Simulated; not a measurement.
# SnH3F (SMILES [F][SnH3]) at PBE0/def2-TZVP (core potential)

Aim: the vertical ionisation energy of SnH3F at PBE0/def2-TZVP (core potential), from 2 runs. 

The results are computed with an electronic-structure code.

28 further runs of the same task are left out: 28 set aside as unsound or not needed. Runs told in other sessions of the task aren't counted.

## (1) The molecule

SnH3F: 5 atoms, total charge 0, spin state singlet. As SMILES, `[F][SnH3]`. The coordinates come from a PBE0-D4/def2-TZVP relaxation.

Bond lengths: F1–Sn2 1.926 Å, Sn2–H3 1.701 Å, Sn2–H4 1.701 Å, Sn2–H5 1.701 Å. Angles: F1–Sn2–H3 104.7°, F1–Sn2–H4 104.7°, F1–Sn2–H5 104.7°, H3–Sn2–H4 113.8°, H3–Sn2–H5 113.8°, H4–Sn2–H5 113.8°.

## (2) The energy at PBE0/def2-TZVP (core potential)

Input file molecule.yaml:

```yaml
crystal:
  periodic: [false, false, false]
  atoms:
    - symbol: F
      position_ang: [-1.285000, 0.718300, 1.005000]
    - symbol: Sn
      position_ang: [0.100400, -0.065900, -0.079000]
    - symbol: H
      position_ang: [-0.528400, -0.054800, -1.659100]
    - symbol: H
      position_ang: [0.318900, -1.626500, 0.560600]
    - symbol: H
      position_ang: [1.444100, 0.955200, 0.131000]
basis:
  gaussian:
    orbitals: def2-TZVP
hamiltonian:
  xc: pbe0
accuracy: high
output: {orbitals: {seedname: orbitals}}
```

Run with:

```bash
$ dft run molecule.yaml --threads 1 --pin off --max-ram 2610MiB --events-out events.jsonl --progress --plain --runs-dir runs
```

Standard output:

```text
Warning: RAYON_NUM_THREADS=1 ignored (pool sized by the plan → 1); use --threads N
Functional definition: PBE0
  name "PBE0"
  parameter a = 0.25
  parameter kappa = 0.804
  parameter beta = 0.06672455060314922
  exchange = (1 - a)*pbe_x(kappa = kappa, mu = beta*pi^2/3) + a*exact_x
  correlation = pbe_c(beta = beta)
1858 factors; integrals over basis functions are off by at most 4.0e-9 eV
mean field evaluation 1: about -8593.7961 eV, gradient 3.9e1 eV
mean field evaluation 2: about -8587.0940 eV, gradient 7.8e1 eV
mean field evaluation 4: about -8596.0271 eV, gradient 1.5e0 eV
mean field evaluation 8: about -8596.0873 eV, gradient 2.5e-2 eV
mean field evaluation 16: about -8596.0873 eV, gradient 6.4e-6 eV
mean field -8596.08733716 eV, -315.9003830033 hartree, gradient 1.9e-8 eV, S^2 0.000000; 0 other end points of the search recorded, 0 dependent functions left out
reference -8596.08734045 eV, -315.9003831243 hartree; 17, 17 occupied and 82, 82 virtual orbitals, 1858 factors
Total energy: -8596.08734045 eV, -315.9003831243 hartree
```

Wall time 2.9 s (1 thread of AMD EPYC 9R45 (Zen 5), shared host); peak memory 0.29 GiB.

## (3) The doublet cation at the same level

Input file run.yaml:

```yaml
crystal:
  periodic: [false, false, false]
  atoms:
    - {symbol: F, position_ang: [-1.285000, 0.718300, 1.005000]}
    - {symbol: Sn, position_ang: [0.100400, -0.065900, -0.079000]}
    - {symbol: H, position_ang: [-0.528400, -0.054800, -1.659100]}
    - {symbol: H, position_ang: [0.318900, -1.626500, 0.560600]}
    - {symbol: H, position_ang: [1.444100, 0.955200, 0.131000]}
basis:
  gaussian:
    orbitals: def2-TZVP
total_charge: 1
magnetization:
  spin_polarized: true
  initial_magnetization: 1
hamiltonian:
  xc: pbe0
accuracy: high
output: {orbitals: {seedname: orbitals}}
```

Run with:

```bash
$ dft run run.yaml --threads 1 --pin off --max-ram 2610MiB --events-out events.jsonl --progress --plain --runs-dir runs
```

Standard output:

```text
Warning: RAYON_NUM_THREADS=1 ignored (pool sized by the plan → 1); use --threads N
Functional definition: PBE0
  name "PBE0"
  parameter a = 0.25
  parameter kappa = 0.804
  parameter beta = 0.06672455060314922
  exchange = (1 - a)*pbe_x(kappa = kappa, mu = beta*pi^2/3) + a*exact_x
  correlation = pbe_c(beta = beta)
1858 factors; integrals over basis functions are off by at most 4.0e-9 eV
mean field evaluation 1: about -8571.1590 eV, gradient 6.5e1 eV
mean field evaluation 2: about -8324.6321 eV, gradient 1.8e2 eV
mean field evaluation 4: about -8584.0187 eV, gradient 8.4e0 eV
mean field evaluation 8: about -8584.2842 eV, gradient 1.8e-1 eV
mean field evaluation 16: about -8584.3386 eV, gradient 2.5e-3 eV
mean field evaluation 32: about -8584.3431 eV, gradient 1.1e-8 eV
mean field evaluation 64: about -8584.3431 eV, gradient 6.0e-2 eV
mean field evaluation 96: about -8584.3427 eV, gradient 9.7e-2 eV
mean field -8584.34321305 eV, -315.4687944029 hartree, gradient 2.2e-8 eV, S^2 0.762923; 8 other end points of the search recorded, 0 dependent functions left out
reference -8584.34321621 eV, -315.4687945188 hartree; 17, 16 occupied and 82, 83 virtual orbitals, 1858 factors
Total energy: -8584.34321621 eV, -315.4687945188 hartree
```

It took 20 s on 1 thread of AMD EPYC 9R45 (Zen 5), shared host; peak memory 0.41 GiB.

## (4) Results

Level: PBE0/def2-TZVP (core potential).

| quantity | value |
| --- | --- |
| singlet SnH3F: total energy | -315.90038 Eh |
| singlet SnH3F: HOMO energy | -9.38 eV |
| singlet SnH3F: LUMO energy | -0.82 eV |
| singlet SnH3F: HOMO–LUMO gap | 8.56 eV |
| doublet cation: total energy | -315.46879 Eh |
| doublet cation: HOMO energy (highest over α and β) | -15.76 eV |
| doublet cation: LUMO energy (lowest over α and β) | -14.08 eV |
| doublet cation: ⟨S²⟩ | 0.763 |
| vertical ionisation energy (to the doublet cation) | 11.744 eV |

**Reading.** The vertical ionisation energy comes to 11.74 eV (271 kcal/mol). −ε(HOMO) before ionisation, 9.38 eV, is 2.37 eV below this ionisation energy.
